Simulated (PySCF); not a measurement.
# C2H8N2S2W: NMR shieldings

What do calculations give for the NMR shieldings of C2H8N2S2W (`C[S][W](=[NH])(=[NH])[S]C`)?

Computed with PySCF 2.14.0 and routines of our own; the level stands in each step. Atoms count from 0.

## 1. The system as given

15 atoms, charge 0, multiplicity 1; geometry from: GFN2-xTB.

## 2. Optimising the geometry at PBE0-D3(BJ)/def2-SVP

Job settings and geometry (Å):

```
{"job": {"xc": "PBE0", "basis": "def2-SVP", "d3": "d3bj", "grid": 1, "maxiter": 30, "shake": 0.03, "kind": "geom"}, "charge": 0, "multiplicity": 1}
W      0.320900     0.636530     0.351560
N      0.275370     0.410120     2.083120
H      0.491130     0.336900     3.047330
N      1.962120     1.210920    -0.299430
H      2.842460     1.428040    -0.370870
S     -1.376300     2.383800    -0.159830
C     -1.006690     1.627200    -1.804700
H     -0.106520     0.967060    -1.735240
H     -0.811740     2.446720    -2.454800
H     -1.922730     1.071400    -2.111030
S     -0.355800    -1.443420    -0.528910
C     -0.070670    -2.615550     0.834650
H      0.870760    -2.550450     1.092190
H     -0.387080    -3.600250     0.459360
H     -0.757990    -2.385130     1.640590
```

On the command line:

```console
OMP_NUM_THREADS=1 python heavy_run.py task.json out
```

The driver reads the jobs from task.json and runs them one after another.

Log:

```text
step   0  E = -1053.16929978  max force = 0.198589
step   1  E = -1053.20487401  max force = 0.097086
step   2  E = -1053.21176908  max force = 0.059992
step   3  E = -1053.21658301  max force = 0.006913
step   4  E = -1053.21818266  max force = 0.011780
step   5  E = -1053.21939965  max force = 0.006460
step   6  E = -1053.22335142  max force = 0.013694
step   7  E = -1053.22515515  max force = 0.013749
step   8  E = -1053.22769463  max force = 0.008037
step   9  E = -1053.22953354  max force = 0.003190
step  10  E = -1053.22981372  max force = 0.003154
step  11  E = -1053.23009548  max force = 0.002721
step  12  E = -1053.23025255  max force = 0.001091
step  13  E = -1053.23031219  max force = 0.001354
step  14  E = -1053.23036616  max force = 0.001224
step  15  E = -1053.23039117  max force = 0.001055
step  16  E = -1053.23041545  max force = 0.000816
step  17  E = -1053.23042775  max force = 0.000723
step  18  E = -1053.23044034  max force = 0.000640
step  19  E = -1053.23045260  max force = 0.000530
step  20  E = -1053.23046615  max force = 0.000559
step  21  E = -1053.23048022  max force = 0.000741
step  22  E = -1053.23049778  max force = 0.000984
step  23  E = -1053.23052178  max force = 0.001094
step  24  E = -1053.23055278  max force = 0.001336
step  25  E = -1053.23060296  max force = 0.000939
step  26  E = -1053.23064860  max force = 0.000822
step  27  E = -1053.23066821  max force = 0.000679
step  28  E = -1053.23067549  max force = 0.000784
step  29  E = -1053.23068203  max force = 0.000889
step  30  E = -1053.23068989  max force = 0.000931
optimisation not converged
```

Run time: 7.4 min. Hardware: 1 thread of Arm Neoverse V2, shared host; peak memory 0.67 GiB.

The steps of the relaxation:

```csv
step,energy from step 0 (eV),largest force component (eV/Å)
0,0.0000,10.2119
1,-0.9680,4.9924
2,-1.1556,3.0849
3,-1.2866,0.3555
4,-1.3302,0.6058
5,-1.3633,0.3322
6,-1.4708,0.7042
7,-1.5199,0.7070
8,-1.5890,0.4133
9,-1.6390,0.1640
10,-1.6467,0.1622
11,-1.6543,0.1399
12,-1.6586,0.0561
13,-1.6602,0.0696
14,-1.6617,0.0629
15,-1.6624,0.0543
16,-1.6630,0.0420
17,-1.6634,0.0372
18,-1.6637,0.0329
19,-1.6641,0.0273
20,-1.6644,0.0287
21,-1.6648,0.0381
22,-1.6653,0.0506
23,-1.6659,0.0563
24,-1.6668,0.0687
25,-1.6681,0.0483
26,-1.6694,0.0423
27,-1.6699,0.0349
28,-1.6701,0.0403
29,-1.6703,0.0457
30,-1.6705,0.0479
```

Distances of close pairs at the start and the end, largest changes first:

```csv
bond,before (Å),after (Å),change (Å)
W0–H7,2.156,3.084,+0.928
W0–C6,2.719,3.278,+0.559
W0–S5,2.489,2.340,-0.149
C11–H12,0.978,1.098,+0.120
N3–H4,0.910,1.016,+0.106
W0–N3,1.857,1.751,-0.105
C6–H8,1.064,1.098,+0.034
N1–H2,0.991,1.016,+0.025
```

The end geometry stands in the next job.

The optimisation stopped before it met its thresholds, so this geometry is not quite a stationary point, and what follows inherits that.

```csv
at the end point,value
point group (found at 0.08 Å tolerance),C1
"rotational constants (GHz, main isotopes)","1.485, 0.957, 0.810"
dipole moment (D),0.59
```

## 3. NMR shieldings: PBE0/pcSseg-1 W:us-x2c-TZVPall-2c S:us-pcSseg-1, spin–orbit

Job settings and geometry (Å):

```
{"job": {"kind": "hnmr", "xc": "PBE0", "basis": {"default": "pcSseg-1", "W": "us-x2c-TZVPall-2c", "S": "us-pcSseg-1"}, "rel": "so"}, "charge": 0, "multiplicity": 1}
W      0.738675     0.252112     0.466990
N      0.849009     0.080205     2.206432
H      1.279248     0.152634     3.123468
N      2.117996     1.026436    -0.284653
H      3.019768     1.492187    -0.321194
S     -1.201050     1.517687     0.130214
C     -1.060839     2.030810    -1.616661
H     -0.328524     1.432099    -2.174636
H     -0.766697     3.088289    -1.656015
H     -2.045706     1.902794    -2.086036
S      0.643867    -1.875440    -0.507377
C     -0.628406    -2.664028     0.540411
H     -0.261007    -2.774755     1.569453
H     -0.829149    -3.655595     0.111959
H     -1.559964    -2.081545     0.541636
```

With the program's defaults for keys left out, this is: PBE0/pcSseg-1 W:us-x2c-TZVPall-2c S:us-pcSseg-1 GIAO NMR shielding, X2C with spin-orbit coupling, screened-nuclear two-electron part, Gaussian nuclei, gas phase.

Log:

```text
spin-free SCF
coarse grid: 61944 points
cycle   1  E = -17130.9868191621  dE =  3.586e-01  |g| = 2.538e+00  |ddm| = 4.140e+00
cycle   2  E = -17120.6696301787  dE =  1.032e+01  |g| = 7.970e+00  |ddm| = 7.379e+00
cycle   3  E = -17132.0423416646  dE = -1.137e+01  |g| = 8.789e-01  |ddm| = 5.466e+00
cycle   4  E = -17132.1612827081  dE = -1.189e-01  |g| = 3.296e-01  |ddm| = 7.812e-01
cycle   5  E = -17132.1806054052  dE = -1.932e-02  |g| = 1.511e-01  |ddm| = 3.995e-01
cycle   6  E = -17132.1844930131  dE = -3.888e-03  |g| = 7.946e-02  |ddm| = 1.472e-01
cycle   7  E = -17132.1856962341  dE = -1.203e-03  |g| = 2.173e-02  |ddm| = 5.196e-02
cycle   8  E = -17132.1857721187  dE = -7.588e-05  |g| = 1.161e-02  |ddm| = 1.984e-02
cycle   9  E = -17132.1858004790  dE = -2.836e-05  |g| = 1.752e-03  |ddm| = 7.526e-03
cycle  10  E = -17132.1858010892  dE = -6.102e-07  |g| = 6.581e-04  |ddm| = 2.008e-03
final grid: 126464 points
cycle  11  E = -17132.1726715719  dE = -1.286e-05  |g| = 1.828e-03  |ddm| = 2.566e-03
cycle  12  E = -17132.1726673095  dE =  4.262e-06  |g| = 5.061e-03  |ddm| = 4.235e-03
cycle  13  E = -17132.1726720389  dE = -4.729e-06  |g| = 6.469e-04  |ddm| = 3.289e-03
cycle  14  E = -17132.1726721237  dE = -8.486e-08  |g| = 2.131e-04  |ddm| = 7.816e-04
cycle  15  E = -17132.1726721347  dE = -1.098e-08  |g| = 7.038e-05  |ddm| = 2.361e-04
cycle  16  E = -17132.1726721356  dE = -8.658e-10  |g| = 2.777e-05  |ddm| = 5.716e-05
converged SCF energy = -17132.1726721356
two-component SCF
cycle   1  E = -17124.8668487061  dE = -1.712e+04  |FDS-SDF| = 3.176e+02
cycle   2  E = -17144.0518069052  dE = -1.918e+01  |FDS-SDF| = 1.358e+00
cycle   3  E = -17144.0554081664  dE = -3.601e-03  |FDS-SDF| = 6.570e-02
cycle   4  E = -17144.0553400674  dE =  6.810e-05  |FDS-SDF| = 5.139e-02
cycle   5  E = -17144.0554206481  dE = -8.058e-05  |FDS-SDF| = 3.296e-02
cycle   6  E = -17144.0556166742  dE = -1.960e-04  |FDS-SDF| = 5.278e-03
cycle   7  E = -17144.0556262182  dE = -9.544e-06  |FDS-SDF| = 1.890e-03
cycle   8  E = -17144.0556282743  dE = -2.056e-06  |FDS-SDF| = 1.115e-03
cycle   9  E = -17144.0556288585  dE = -5.842e-07  |FDS-SDF| = 1.947e-04
cycle  10  E = -17144.0556288853  dE = -2.688e-08  |FDS-SDF| = 9.011e-05
cycle  11  E = -17144.0556288889  dE = -3.514e-09  |FDS-SDF| = 6.088e-05
converged, E = -17144.0556288889

Field gradients (au) and densities at the nuclei (bohr^-3)
atom        Vxx        Vyy        Vzz        centre      nuclear mean
  0 W      0.4464     0.8751    -1.3215    1389579.551    1313571.816
  1 N      0.1025     0.1434    -0.2460        186.231        186.231
  2 H     -0.1976    -0.2060     0.4036          0.362          0.362
  3 N      0.1083     0.1503    -0.2585        186.230        186.230
  4 H     -0.1971    -0.2062     0.4033          0.361          0.361
  5 S     -0.4888    -1.4006     1.8893       2690.659       2690.590
  6 C     -0.1462    -0.1571     0.3033        114.465        114.465
  7 H     -0.1353    -0.1542     0.2895          0.377          0.377
  8 H     -0.1404    -0.1521     0.2925          0.377          0.377
  9 H     -0.1395    -0.1527     0.2922          0.377          0.377
 10 S     -0.4210    -1.4738     1.8948       2690.675       2690.605
 11 C     -0.1435    -0.1618     0.3054        114.468        114.468
 12 H     -0.1404    -0.1513     0.2917          0.376          0.376
 13 H     -0.1390    -0.1536     0.2926          0.377          0.377
 14 H     -0.1385    -0.1508     0.2893          0.377          0.377
without picture change
  0 W                           -1.4233                   3599861.739

Core orbital energies (eV)
atom   shell        mean    spread
  0 W  1s       -69402.588   0.000
  0 W  2s       -12012.850   0.000
  0 W  3s        -2782.847   0.000
  0 W  4s         -582.407   0.000
  0 W  5s          -83.575   0.000
  0 W  2p1/2    -11481.658   0.000
  0 W  2p3/2    -10132.685   0.002
  0 W  3p1/2     -2546.737   0.000
  0 W  3p3/2     -2253.296   0.016
  0 W  4p1/2      -484.133   0.000
  0 W  4p3/2      -415.912   0.018
  0 W  5p1/2       -53.839   0.000
  0 W  5p3/2       -44.037   0.285
  0 W  3d3/2     -1857.328   0.013
  0 W  3d5/2     -1793.839   0.018
  0 W  4d3/2      -254.506   0.017
  0 W  4d5/2      -241.793   0.024
  0 W  4f5/2       -38.460   0.037
  0 W  4f7/2       -36.262   0.049
  5 S  1s        -2429.894   0.000
  5 S  2s         -219.065   0.000
  5 S  3s          -20.636   0.000
  5 S  2p1/2      -162.404   0.000
  5 S  2p3/2      -161.149   0.105
 10 S  1s        -2429.837   0.000
 10 S  2s         -219.007   0.000
 10 S  3s          -20.570   0.000
 10 S  2p1/2      -162.345   0.000
 10 S  2p3/2      -161.090   0.107

vertical triplet (scalar unrestricted SCF): 3.248 eV

Shielding tensors (ppm)
atom      isotropic    diamagn.    paramagn.     s11        s22        s33       span
  0 W      3653.13     7784.51    -4131.38    1890.09    4502.88    4566.42    2676.33
  1 N      -168.27      325.04     -493.31    -431.66    -143.97      70.83     502.49
  2 H        19.57       31.06      -11.49      10.64      19.49      28.59      17.95
  3 N      -168.60      324.79     -493.39    -436.33    -139.76      70.30     506.63
  4 H        19.49       30.94      -11.45      10.29      19.68      28.50      18.21
  5 S       384.83     1044.50     -659.66     -76.64     560.87     670.27     746.91
  6 C       162.37      251.25      -88.88     143.11     160.93     183.06      39.95
  7 H        27.63       31.33       -3.70      22.56      28.08      32.25       9.69
  8 H        28.14       28.18       -0.04      23.42      25.72      35.28      11.86
  9 H        28.36       28.86       -0.49      23.37      25.74      35.99      12.62
 10 S       398.16     1044.18     -646.03     -42.64     563.32     673.79     716.43
 11 C       162.15      251.36      -89.21     144.64     160.13     181.67      37.04
 12 H        28.25       29.30       -1.05      23.75      26.65      34.34      10.60
 13 H        28.26       27.93        0.33      23.14      25.29      36.34      13.19
 14 H        28.17       31.31       -3.14      23.11      27.80      33.61      10.50
```

It took 11 min on 1 thread of Arm Neoverse V2, shared host; peak memory 2.1 GiB.

Key values:

```csv
quantity,value
energy from spin-orbit coupling,-11.8830 Eh
```

## 4. NMR shieldings: PBE0/pcSseg-1 W:us-x2c-TZVPall-2c S:us-pcSseg-1, spin-free

Settings changed since step 3:

```diff
@@ -1,2 +1,2 @@
-{"job": {"kind": "hnmr", "xc": "PBE0", "basis": {"default": "pcSseg-1", "W": "us-x2c-TZVPall-2c", "S": "us-pcSseg-1"}, "rel": "so"}, "charge": 0, "multiplicity": 1}
+{"job": {"kind": "hnmr", "xc": "PBE0", "basis": {"default": "pcSseg-1", "W": "us-x2c-TZVPall-2c", "S": "us-pcSseg-1"}, "rel": "sf"}, "charge": 0, "multiplicity": 1}
 W      0.738675     0.252112     0.466990
```

Method: PBE0/pcSseg-1 W:us-x2c-TZVPall-2c S:us-pcSseg-1 GIAO NMR shielding, spin-free X2C, Gaussian nuclei, gas phase.

Log:

```text
spin-free SCF
coarse grid: 61944 points
cycle   1  E = -17130.9868191621  dE =  3.586e-01  |g| = 2.538e+00  |ddm| = 4.140e+00
cycle   2  E = -17120.6696301787  dE =  1.032e+01  |g| = 7.970e+00  |ddm| = 7.379e+00
cycle   3  E = -17132.0423416646  dE = -1.137e+01  |g| = 8.789e-01  |ddm| = 5.466e+00
cycle   4  E = -17132.1612827081  dE = -1.189e-01  |g| = 3.296e-01  |ddm| = 7.812e-01
cycle   5  E = -17132.1806054052  dE = -1.932e-02  |g| = 1.511e-01  |ddm| = 3.995e-01
cycle   6  E = -17132.1844930131  dE = -3.888e-03  |g| = 7.946e-02  |ddm| = 1.472e-01
cycle   7  E = -17132.1856962341  dE = -1.203e-03  |g| = 2.173e-02  |ddm| = 5.196e-02
cycle   8  E = -17132.1857721187  dE = -7.588e-05  |g| = 1.161e-02  |ddm| = 1.984e-02
cycle   9  E = -17132.1858004790  dE = -2.836e-05  |g| = 1.752e-03  |ddm| = 7.526e-03
cycle  10  E = -17132.1858010892  dE = -6.102e-07  |g| = 6.581e-04  |ddm| = 2.008e-03
final grid: 126464 points
cycle  11  E = -17132.1726715719  dE = -1.286e-05  |g| = 1.828e-03  |ddm| = 2.566e-03
cycle  12  E = -17132.1726673095  dE =  4.262e-06  |g| = 5.061e-03  |ddm| = 4.235e-03
cycle  13  E = -17132.1726720389  dE = -4.729e-06  |g| = 6.469e-04  |ddm| = 3.289e-03
cycle  14  E = -17132.1726721237  dE = -8.486e-08  |g| = 2.131e-04  |ddm| = 7.816e-04
cycle  15  E = -17132.1726721347  dE = -1.098e-08  |g| = 7.038e-05  |ddm| = 2.361e-04
cycle  16  E = -17132.1726721356  dE = -8.658e-10  |g| = 2.777e-05  |ddm| = 5.716e-05
converged SCF energy = -17132.1726721356
check of the scalar solution
cycle   1  E = -17132.1726721354  dE = -1.713e+04  |FDS-SDF| = 2.777e-05
cycle   2  E = -17132.1726721351  dE =  3.311e-10  |FDS-SDF| = 6.046e-05
converged, E = -17132.1726721351

Field gradients (au) and densities at the nuclei (bohr^-3)
atom        Vxx        Vyy        Vzz        centre      nuclear mean
  0 W      0.4286     0.8465    -1.2751    1382922.623    1307014.469
  1 N      0.1023     0.1425    -0.2448        186.233        186.233
  2 H     -0.1976    -0.2060     0.4035          0.362          0.362
  3 N      0.1073     0.1502    -0.2575        186.232        186.232
  4 H     -0.1971    -0.2062     0.4033          0.361          0.361
  5 S     -0.5011    -1.3917     1.8928       2690.665       2690.595
  6 C     -0.1462    -0.1571     0.3033        114.465        114.465
  7 H     -0.1352    -0.1542     0.2895          0.377          0.377
  8 H     -0.1404    -0.1521     0.2925          0.377          0.377
  9 H     -0.1395    -0.1527     0.2922          0.377          0.377
 10 S     -0.4344    -1.4642     1.8986       2690.680       2690.611
 11 C     -0.1436    -0.1618     0.3054        114.468        114.468
 12 H     -0.1404    -0.1513     0.2917          0.376          0.376
 13 H     -0.1390    -0.1536     0.2926          0.377          0.377
 14 H     -0.1384    -0.1508     0.2893          0.377          0.377
without picture change
  0 W                           -1.4501                   3600358.935

Core orbital energies (eV)
atom   shell        mean    spread
  0 W  1s       -69415.868   0.000
  0 W  2s       -12016.003   0.000
  0 W  3s        -2783.855   0.000
  0 W  4s         -582.710   0.000
  0 W  5s          -83.644   0.000
  0 W  2p       -10543.431   0.003
  0 W  3p        -2343.462   0.024
  0 W  4p         -436.834   0.028
  0 W  5p          -47.018   0.396
  0 W  3d        -1819.611   0.019
  0 W  4d         -246.974   0.026
  0 W  4f          -37.318   0.059
  5 S  1s        -2429.888   0.000
  5 S  2s         -219.060   0.000
  5 S  3s          -20.635   0.000
  5 S  2p         -161.561   0.179
 10 S  1s        -2429.830   0.000
 10 S  2s         -219.000   0.000
 10 S  3s          -20.568   0.000
 10 S  2p         -161.502   0.183

Shielding tensors (ppm)
atom      isotropic    diamagn.    paramagn.     s11        s22        s33       span
  0 W       241.77     8905.92    -8664.14   -1439.63     987.65    1177.30    2616.93
  1 N      -136.19      324.99     -461.18    -385.72     -91.48      68.62     454.33
  2 H        22.25       31.12       -8.87      14.98      22.43      29.34      14.35
  3 N      -136.32      324.74     -461.06    -390.07     -86.99      68.10     458.17
  4 H        22.16       31.01       -8.85      14.68      22.53      29.25      14.57
  5 S       342.87     1060.40     -717.54    -128.49     525.46     631.63     760.13
  6 C       160.11      251.07      -90.96     144.03     155.37     180.93      36.89
  7 H        28.29       31.34       -3.05      22.73      28.88      33.26      10.53
  8 H        28.47       28.17        0.30      23.71      26.05      35.64      11.93
  9 H        28.86       28.84        0.01      23.67      26.30      36.61      12.94
 10 S       354.90     1060.10     -705.20     -96.23     526.57     634.36     730.59
 11 C       160.04      251.20      -91.15     144.51     155.80     179.82      35.31
 12 H        28.56       29.30       -0.74      24.23      26.86      34.59      10.36
 13 H        28.86       27.93        0.93      23.23      26.22      37.14      13.92
 14 H        28.56       31.30       -2.74      23.36      28.23      34.08      10.73
```

Run time: 2.6 min. Hardware: 1 thread of Arm Neoverse V2, shared host; peak memory 1.6 GiB.

## 5. Shieldings side by side

```csv
run,W0,S10,S5,N3,N1,H2,H4,time
"step 3, PBE0/pcSseg-1 W:us-x2c-TZVPall-2c S:us-pcSseg-1, spin–orbit",3653.1,398.2,384.8,-168.6,-168.3,19.6,19.5,11 min
"step 4, PBE0/pcSseg-1 W:us-x2c-TZVPall-2c S:us-pcSseg-1, spin-free",241.8,354.9,342.9,-136.3,-136.2,22.2,22.2,2.6 min
```

## 6. Results

```
                                                                                             quantity                                                                          value
                                                                                          point group                                                                             C1
                                                                 rotational constants (main isotopes)                                                           1.48, 0.96, 0.81 GHz
energy from spin-orbit coupling (step 3, PBE0/pcSseg-1 W:us-x2c-TZVPall-2c S:us-pcSseg-1, spin–orbit)                                                                    -11.8830 Eh
                     shieldings (step 3, PBE0/pcSseg-1 W:us-x2c-TZVPall-2c S:us-pcSseg-1, spin–orbit)  W0 3653.1, N1 -168.3, N3 -168.6, S5 384.8, C6 162.4, S10 398.2, C11 162.1 ppm
                      shieldings (step 4, PBE0/pcSseg-1 W:us-x2c-TZVPall-2c S:us-pcSseg-1, spin-free)   W0 241.8, N1 -136.2, N3 -136.3, S5 342.9, C6 160.1, S10 354.9, C11 160.0 ppm
```

What this shows: The start was shaken at random, so part of the energy gained undoes that. The optimisation took 30 steps and gained 1.671 eV; among the close pairs (by a distance rule), W0–H7 changed most, from 2.156 to 3.084 Å. No frequency check was run at this level, so the end point may be a saddle. A contracted two-component basis is stiff near heavy nuclei, so the absolute shieldings of the heavy atoms from it are rough. In step 3, W0 has the widest tensor, 2676 ppm. W0 moves most between the runs, by 3411 ppm; the labels say what changes from run to run.
